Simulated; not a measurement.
# AlH: from a guess to a relaxed structure, part 4 of 4

Where does this trial cell of AlH go when cell and atoms are let free?

DFT PBE, scalar-relativistic, plane waves, PAW. Earlier steps stand in the parts before.

## Step 5: The same system, input altered

input.yaml reads:

```yaml
crystal:
  lattice:
    - [1.537803797, 0.8878514362, 5.3436149881]
    - [-1.537803797, 0.8878514362, 5.3436149881]
    - [0.0, -1.7757028723, 5.3436149881]
  atoms:
    - { symbol: Al, position: [0.2725793927, 0.2725793927, 0.2725793927] }
    - { symbol: Al, position: [0.0992588169, 0.0992588169, 0.0992588169] }
    - { symbol: H, position: [0.9862611815, 0.9862611815, 0.9862611815] }
    - { symbol: H, position: [0.5661752489, 0.5661752489, 0.5661752489] }
basis:
  ecutwfc: 420
kpoints:
  mp_grid: { grid: [18, 18, 18] }
hamiltonian:
  xc: pbe
scf:
  occupations: { method: gaussian, width: 0.1 }
  convergence: { dr2_threshold: 0.0001 }
output:
  forces: true
  eigenvalues: true
  stress: true
```

Command:

```
> dft run input.yaml --threads 1 --pin off --max-ram 2560MiB --backend cpu --events-out ev --progress --plain --runs-dir out
```

What it wrote, shortened:

```text
Warning: scf.convergence.dr2_threshold = 1e-4 eV is looser than this run's default, which is 1e-7 eV or tighter. The error in the forces grows as the threshold's square root, so leave the key out unless less accurate forces are enough
Warning: output.stress: scf.convergence.dr2_threshold = 1e-4 eV is looser than the 4e-10 eV advised for a printed stress (1e-10 eV for each atom of the cell: 4). What an SCF threshold leaves in a stress goes as its square root, and in the free energy as the threshold itself, and one [...]
Warning: RAYON_NUM_THREADS=1 ignored (pool sized by the plan → 1); use --threads N
[...]
Pseudopotentials: kind: paw
[...]
Free energy (F): -1105.472726 eV
[...]
E sigma→0 (E₀):  -1105.471004 eV
Entropy (-TS):   -0.003445 eV (-0.861 meV/atom)
Fermi energy:    6.341633 eV
[...]
--- Forces (eV/Å), atoms counted from 1 ---
  atom   1  Al     0.00000000    -0.00000000    -0.00036057
  atom   2  Al    -0.00000000     0.00000000     0.00023974
  atom   3  H      0.00000000    -0.00000000    -0.00025907
  atom   4  H      0.00000000     0.00000000     0.00040663
[...]
--- Stress (GPa, compression-positive) ---
       -0.004565       0.000000       0.000000
        0.000000      -0.004565       0.000000
       -0.000000       0.000000      -0.003349
  P = ⅓ Tr σ = -0.0042 GPa (-0.042 kbar)
--- Band table (eV; the first three rows and the last of 580) ---
  k-point 0: bands = ["-5.9254", "-0.4788", "0.2654", "10.1131", "14.4250", "14.5397", "14.7229", "14.7229"]
[...]
```

It took 19 s on 1 thread of Arm Neoverse V1, shared host; peak memory 0.56 GiB.

## Step 6: Can this result be trusted?

The run converged and reported no error, with warnings (force scf threshold loose, stress scf threshold loose). Its log warns: «scf.convergence.dr2_threshold = 1e-4 eV is looser than this run's default, which is 1e-7 eV or tighter. The error in the forces grows as the threshold's square root ...»

The threshold asked is loose, but the program put off the close and ended at dr2 = 9.7e-9, so little accuracy was lost here.

To undo it: delete scf.convergence.dr2_threshold (the default then holds).

| run | ending | energy change | pressure (GPa) | gap (eV) | force (eV/Å) | cycles | time |
| --- | --- | --- | --- | --- | --- | --- | --- |
| step 4 | converged | 0 | 0.0 | 0.00 | 0.00 | - | 2.8 min |
| altered | converged | 0.0 meV/atom | 0.0 | 0.00 | 0.00 | 6 | 19 s |

Same state: the changed convergence setting leaves the energy within 0.5 meV/atom.

## Step 7: What came out

The summary covers parts 1 to 4. Changes of volume or cell count from the first structure of part 1.

```
                                                              quantity                                                                        value
                                symmetry at the end (tolerance 0.05 Å)                                                    space group R3m (No. 160)
                                                     conventional cell  a = 3.076 Å, b = 3.076 Å, c = 16.031 Å, α = 90.00°, β = 90.00°, γ = 120.00°
                                                                volume                                                                10.94 Å³/atom
energy over the elements (uncorrected; H, N, O, F and Cl as molecules)                                                                +0.32 eV/atom
                                                       gap on the mesh                                                                 none (metal)
```

What this shows: The space group R3m (No. 160) is kept, and the volume per atom grows by 0.8 % from the first guess. The formation energy is positive, so the separate elements lie lower. No finished test with a distortion of lower symmetry is shown, so the end may be a saddle point.
